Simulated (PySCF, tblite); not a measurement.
**C₄H₉FSeSi: geometry, infrared bands and NMR shifts**

What infrared bands and NMR shifts should C₄H₉FSeSi (`C[C@@H]1[SiH2][C@H](F)C[Se]1`) show?

The runs use tblite 0.8.0 and PySCF 2.14.0, with density-fitted response routines of our own; the level of theory stands in each step. All values are computed, except where a source is named. Atoms count from 0, in the outputs and in this text.

### Step 1. Starting geometry

16 atoms, charge 0, multiplicity 1; geometry from: force field or distance geometry start.

Bonds of the start (Å): C0–C1 1.53, C1–Si2 1.85, Si2–C3 1.87, C3–F4 1.37, C3–C5 1.52, C5–Se6 1.96, Se6–C1 1.95, C0–H7 1.11, C0–H8 1.11, C0–H9 1.11, C1–H10 1.12, Si2–H11 1.47, Si2–H12 1.47, C3–H13 1.11, C5–H14 1.12, C5–H15 1.10.

### Step 2. Relaxing the molecule with GFN2-xTB

The job: settings as JSON, then the geometry in Å.

```
{"job": {"kind": "relax", "xc": "GFN2-xTB", "basis": "xTB"}, "charge": 0, "multiplicity": 1}
C      2.121500     0.072700    -0.072700
C      0.919300    -0.577400     0.611100
Si    -0.366900    -1.097700    -0.610800
C     -1.784300     0.056600    -0.217900
F     -2.440300     0.426100    -1.358800
C     -1.200800     1.263400     0.490600
Se     0.081900     0.679500     1.850000
H      2.870600     0.386700     0.690100
H      2.598300    -0.645100    -0.769600
H      1.785900     0.974000    -0.634100
H      1.264700    -1.476100     1.183300
H      0.092400    -0.864700    -1.985900
H     -0.783900    -2.491800    -0.401000
H     -2.487200    -0.473700     0.465900
H     -2.008000     1.862600     0.975000
H     -0.670700     1.913900    -0.226600
```

On the command line:

```
> OMP_NUM_THREADS=1 python probes_run.py task.json out
```

This one command runs all jobs of the session in turn.

Standard output:

```text
step      E/eV     max force
  0    -619.44468    1.946
  1    -619.56747    0.704
  2    -619.60113    0.383
  3    -619.62048    0.329
  4    -619.63817    0.292
  5    -619.64840    0.223
  6    -619.65342    0.149
  7    -619.65646    0.138
  8    -619.65914    0.172
  9    -619.66145    0.168
 10    -619.66302    0.105
 11    -619.66383    0.064
 12    -619.66434    0.063
 13    -619.66481    0.073
 14    -619.66528    0.074
 15    -619.66572    0.052
 16    -619.66608    0.038
 17    -619.66641    0.064
 18    -619.66676    0.085
 19    -619.66710    0.082
 20    -619.66738    0.053
 21    -619.66758    0.038
 22    -619.66773    0.031
 23    -619.66787    0.037
 24    -619.66800    0.032
 25    -619.66813    0.026
 26    -619.66827    0.032
 27    -619.66840    0.036
 28    -619.66851    0.031
 29    -619.66858    0.020
 30    -619.66863    0.020
 31    -619.66868    0.019
 32    -619.66874    0.020
 33    -619.66878    0.018
 34    -619.66882    0.014
 35    -619.66885    0.017
 36    -619.66889    0.020
 37    -619.66894    0.017
 38    -619.66897    0.017
 39    -619.66902    0.018
 40    -619.66907    0.021
 41    -619.66915    0.026
 42    -619.66927    0.028
 43    -619.66940    0.036
 44    -619.66951    0.031
 45    -619.66958    0.026
 46    -619.66966    0.024
 47    -619.66975    0.032
 48    -619.66987    0.045
 49    -619.66999    0.042
 50    -619.67008    0.026
 51    -619.67016    0.020
 52    -619.67024    0.031
 53    -619.67033    0.040
 54    -619.67044    0.042
 55    -619.67056    0.033
 56    -619.67068    0.021
 57    -619.67078    0.023
 58    -619.67085    0.018
 59    -619.67091    0.019
 60    -619.67097    0.017
 61    -619.67102    0.015
 62    -619.67106    0.015
 63    -619.67110    0.015
 64    -619.67115    0.020
 65    -619.67120    0.021
 66    -619.67126    0.018
 67    -619.67131    0.021
 68    -619.67136    0.023
 69    -619.67141    0.019
 70    -619.67145    0.015
 71    -619.67148    0.015
 72    -619.67152    0.019
 73    -619.67158    0.025
 74    -619.67166    0.033
 75    -619.67175    0.026
 76    -619.67181    0.015
 77    -619.67185    0.016
 78    -619.67189    0.017
 79    -619.67194    0.021
 80    -619.67200    0.015
 81    -619.67205    0.023
 82    -619.67210    0.017
 83    -619.67216    0.022
 84    -619.67222    0.018
 85    -619.67225    0.014
 86    -619.67229    0.013
 87    -619.67232    0.014
 88    -619.67234    0.012
 89    -619.67236    0.009
```

Relaxation path: (not every step is listed)

```tsv
step	energy from step 0 (eV)	largest force (eV/Å)
0	0.0000	1.9465
1	-0.1228	0.7042
2	-0.1565	0.3832
3	-0.1758	0.3291
4	-0.1935	0.2923
5	-0.2037	0.2227
6	-0.2087	0.1487
7	-0.2118	0.1384
8	-0.2145	0.1717
15	-0.2210	0.0518
22	-0.2231	0.0309
29	-0.2239	0.0198
36	-0.2242	0.0205
43	-0.2247	0.0362
50	-0.2254	0.0258
57	-0.2261	0.0226
64	-0.2265	0.0201
71	-0.2268	0.0149
78	-0.2272	0.0171
84	-0.2275	0.0180
85	-0.2276	0.0141
86	-0.2276	0.0128
87	-0.2276	0.0136
88	-0.2277	0.0122
89	-0.2277	0.0088
```

Distances of close pairs at the start and the end, largest changes first:

```tsv
bond	before (Å)	after (Å)	change (Å)
C1–Si2	1.849	1.917	+0.068
Si2–C3	1.870	1.931	+0.062
C1–Se6	1.953	1.994	+0.041
C1–H10	1.120	1.091	-0.029
C0–H9	1.114	1.088	-0.026
C0–H7	1.114	1.089	-0.025
C5–H14	1.116	1.091	-0.025
C3–F4	1.367	1.389	+0.022
```

The end geometry stands in the next job.

### Step 3. Harmonic vibrations with GFN2-xTB

The job: settings as JSON, then the geometry in Å.

```
{"job": {"kind": "ir", "xc": "GFN2-xTB", "basis": "xTB"}, "charge": 0, "multiplicity": 1}
C      2.109943     0.143670    -0.087025
C      0.981589    -0.627218     0.578665
Si    -0.396506    -1.218614    -0.615655
C     -1.772475     0.087699    -0.253961
F     -2.316476     0.575142    -1.435656
C     -1.185866     1.244570     0.538379
Se     0.012267     0.508535     1.900964
H      2.811061     0.524982     0.654080
H      2.650764    -0.509633    -0.769971
H      1.724669     0.986484    -0.657021
H      1.393508    -1.448117     1.168318
H      0.014962    -1.096804    -2.012777
H     -0.874523    -2.547310    -0.236197
H     -2.614341    -0.353683     0.291488
H     -1.944658     1.844764     1.042408
H     -0.601517     1.894478    -0.117450
```

Standard output:

```text
mode    cm-1     km/mol
  1      37.1      1.29
  2     127.7      4.67
  3     198.8      0.55
  4     205.4      0.11
  5     249.3      4.44
  6     260.9      5.35
  7     310.1      6.66
  8     326.9      5.13
  9     359.0      3.70
 10     494.2     62.12
 11     521.1     20.17
 12     554.3      5.17
 13     625.6      9.96
 14     664.1     40.50
 15     670.1     74.75
 16     711.7    157.75
 17     729.6    254.16
 18     842.2      5.39
 19     987.5      3.75
 20    1003.9     68.62
 21    1019.3     17.92
 22    1040.2      5.36
 23    1060.2      3.69
 24    1067.5      3.49
 25    1113.5      3.39
 26    1180.7      3.97
 27    1234.6      6.49
 28    1259.6      9.72
 29    1283.2      1.77
 30    1408.7      4.48
 31    1442.3      3.19
 32    1490.8      4.62
 33    1493.4      3.87
 34    2286.1    204.72
 35    2296.4    345.04
 36    2912.3     26.27
 37    2950.6      7.86
 38    2953.3     32.07
 39    2976.1     14.32
 40    3011.9     32.14
 41    3016.3     22.91
 42    3029.2     13.39
```

Which atoms move in the most intense modes:

```tsv
cm⁻¹	km/mol	atoms
494	62.1	H12 32 %, Si2 21 %, H11 19 %
664	40.5	C5 32 %, C3 17 %, H11 14 %
670	74.8	C1 31 %, H12 21 %, H11 19 %
712	157.8	Si2 31 %, C1 22 %, H12 17 %
730	254.2	H11 46 %, H12 44 %
1004	68.6	C3 54 %, F4 31 %
2286	204.7	H12 89 %
2296	345.0	H11 88 %
```

### Step 4. Shielding tensors: PBE0/pcSseg-1

Same as in step 3 but for these lines:

```diff
@@ -1,2 +1,2 @@
-{"job": {"kind": "ir", "xc": "GFN2-xTB", "basis": "xTB"}, "charge": 0, "multiplicity": 1}
+{"job": {"kind": "nmr", "xc": "PBE0", "basis": "pcSseg-1"}, "charge": 0, "multiplicity": 1}
 C      2.109943     0.143670    -0.087025
```

Level: GIAO PBE0/pcSseg-1 NMR shielding, non-relativistic, gas phase.

Standard output:

```text
coarse grid: 62016 points
cycle   1  E = -2947.6803779058  dE = -3.917e-01  |g| = 8.190e-01  |ddm| = 3.712e+00
cycle   2  E = -2947.6528490885  dE =  2.753e-02  |g| = 7.803e-01  |ddm| = 8.265e-01
cycle   3  E = -2947.7299775330  dE = -7.713e-02  |g| = 1.983e-01  |ddm| = 6.184e-01
cycle   4  E = -2947.7364631673  dE = -6.486e-03  |g| = 3.749e-02  |ddm| = 1.668e-01
cycle   5  E = -2947.7366949337  dE = -2.318e-04  |g| = 1.129e-02  |ddm| = 3.707e-02
cycle   6  E = -2947.7367272114  dE = -3.228e-05  |g| = 2.594e-03  |ddm| = 1.290e-02
cycle   7  E = -2947.7367288647  dE = -1.653e-06  |g| = 8.795e-04  |ddm| = 3.334e-03
final grid: 129784 points
cycle   8  E = -2947.7367638021  dE =  5.699e-08  |g| = 1.138e-03  |ddm| = 2.879e-03
cycle   9  E = -2947.7367634493  dE =  3.528e-07  |g| = 1.609e-03  |ddm| = 2.447e-03
cycle  10  E = -2947.7367641271  dE = -6.778e-07  |g| = 1.583e-04  |ddm| = 1.534e-03
cycle  11  E = -2947.7367641332  dE = -6.090e-09  |g| = 1.158e-05  |ddm| = 1.426e-04
cycle  12  E = -2947.7367641333  dE = -3.274e-11  |g| = 5.237e-06  |ddm| = 1.632e-05
converged SCF energy = -2947.7367641333

GIAO shielding tensors (ppm)
atom      isotropic    diamagn.    paramagn.     s11        s22        s33       span
  0 C      162.673     245.112     -82.439    136.197    168.116    183.705     47.508
  1 C      159.238     251.371     -92.133    141.701    152.746    183.266     41.565
  2 Si     368.662     879.049    -510.387    313.658    378.717    413.613     99.955
  3 C       92.391     247.882    -155.491     40.530     76.756    159.885    119.355
  4 F      399.436     472.098     -72.662    344.835    392.852    460.622    115.788
  5 C      149.913     248.762     -98.849    116.567    157.183    175.990     59.423
  6 Se    1488.236    2999.123   -1510.888   1055.513   1285.006   2124.188   1068.675
  7 H       29.938      28.859       1.080     24.825     27.867     37.122     12.297
  8 H       30.155      28.582       1.573     24.480     27.333     38.652     14.171
  9 H       29.965      29.750       0.216     25.488     29.215     35.193      9.705
 10 H       29.492      31.248      -1.756     24.068     27.141     37.266     13.197
 11 H       27.347      28.657      -1.310     23.611     25.294     33.136      9.525
 12 H       27.200      28.674      -1.474     23.621     24.784     33.196      9.575
 13 H       26.133      29.301      -3.168     23.236     26.787     28.376      5.140
 14 H       28.707      29.220      -0.514     23.176     26.177     36.766     13.590
 15 H       28.298      30.378      -2.080     23.007     27.163     34.722     11.715
```

Run time: 68 s. Hardware: 1 thread of Arm Neoverse N1, shared host; peak memory 0.99 GiB.

The references, computed at this level on geometries of the same kind, shield at (ppm): ¹H TMS 31.72, ¹³C TMS 186.9, ²⁹Si TMS 349.2, ¹⁹F CFCl3 170.9, ⁷⁷Se Me2Se 1758. Their shielding less the atom's gives the shift. The references are single molecules in the gas phase, so shifts against H2O, NH3, PH3, H3PO4 or CFCl3 are not on the usual liquid scales and can be off by tens of ppm. Atoms listed in one row are averaged.

```tsv
atoms	environment	σ (ppm)	δ (ppm)
C3	sp3 CH bonded to F and Si	92.4	94.5
C5	sp3 CH2 bonded to Se	149.9	37.0
C1	sp3 CH bonded to Se and Si	159.2	27.7
C0	methyl carbon	162.7	24.3
H13	hydrogen on an sp3 CH bonded to F and Si	26.13	5.58
H12	hydrogen on a silicon bonded to 2 C, in a 5-membered ring	27.20	4.52
H11	hydrogen on a silicon bonded to 2 C, in a 5-membered ring	27.35	4.37
H15	hydrogen on an sp3 CH2 bonded to Se	28.30	3.42
H14	hydrogen on an sp3 CH2 bonded to Se	28.71	3.01
H10	hydrogen on an sp3 CH bonded to Se and Si	29.49	2.23
H7, H8, H9	hydrogen on a methyl carbon	30.02	1.70
Si2	silicon bonded to 2 C, 2 H, in a 5-membered ring	368.7	-19.5
F4	fluorine on an sp3 carbon	399.4	-228.5
Se6	selenium bonded to 2 C, in a 5-membered ring	1488	270
```

Charges from the same density, by scheme (e):

```tsv
atoms	Mulliken	IAO	Hirshfeld	ESP fit
C0	-0.18	-0.41	-0.13	-0.32
C1	-0.65	-0.47	-0.12	-0.08
Si2	0.72	0.73	0.33	0.23
C3	-0.06	-0.08	-0.03	0.19
F4	-0.34	-0.33	-0.13	-0.25
C5	-0.26	-0.38	-0.10	-0.59
Se6	-0.09	0.11	0.04	-0.13
```

Mayer bond orders: C0–C1 0.99, C1–Si2 0.83, Si2–C3 0.86, C3–F4 0.83, C3–C5 0.99, C5–Se6 1.00, Se6–C1 1.01.

Ring of atoms C1, Si2, C3, C5, Se6: NICS(0) -6.8, NICS(1) -4.1, NICS(1)zz -0.5 ppm (means of both faces; NICS(1) differs between them: -5.7 and -2.6).

### Step 5. Summary of results

```
                                                              quantity                                         value
                             strongest single infrared mode (GFN2-xTB)                         2296 cm⁻¹, 345 km/mol
                                          zero-point energy (GFN2-xTB)                                 73.5 kcal/mol
                                ¹³C shifts against TMS (PBE0/pcSseg-1)                    94.5, 37.0, 27.7, 24.3 ppm
¹H shifts against TMS (PBE0/pcSseg-1, means over atoms taken as alike)  5.58, 4.52, 4.37, 3.42, 3.01, 2.23, 1.70 ppm
                               ²⁹Si shifts against TMS (PBE0/pcSseg-1)                                     -19.5 ppm
                              ¹⁹F shifts against CFCl3 (PBE0/pcSseg-1)                                    -228.5 ppm
                             ⁷⁷Se shifts against Me2Se (PBE0/pcSseg-1)                                       270 ppm
```

In words: Over 89 steps the energy fell by 0.228 eV; of the close pairs, C1–Si2 changed most, 1.849 to 1.917 Å. No mode is imaginary among the 42: a minimum at this level. The strongest single mode, at 2296 cm⁻¹, moves mainly H11. GFN2-xTB is a fitted tight-binding method: band positions and strengths are rough. Its intensities can rank the bands wrongly. C3 (sp3 CH bonded to F and Si) lies farthest downfield among carbon, at 94.5 ppm; pulled downfield by the heteroatom. H13 (hydrogen on an sp3 CH bonded to F and Si) lies farthest downfield among hydrogen, at 5.58 ppm; its carbon carries F, hence the downfield position. At PBE0/pcSseg-1: The largest span, 1069 ppm, is at Se6, where the paramagnetic term is -1511 ppm. Spin-orbit coupling is left out, which matters for shieldings and couplings at and beside the heavy atoms.
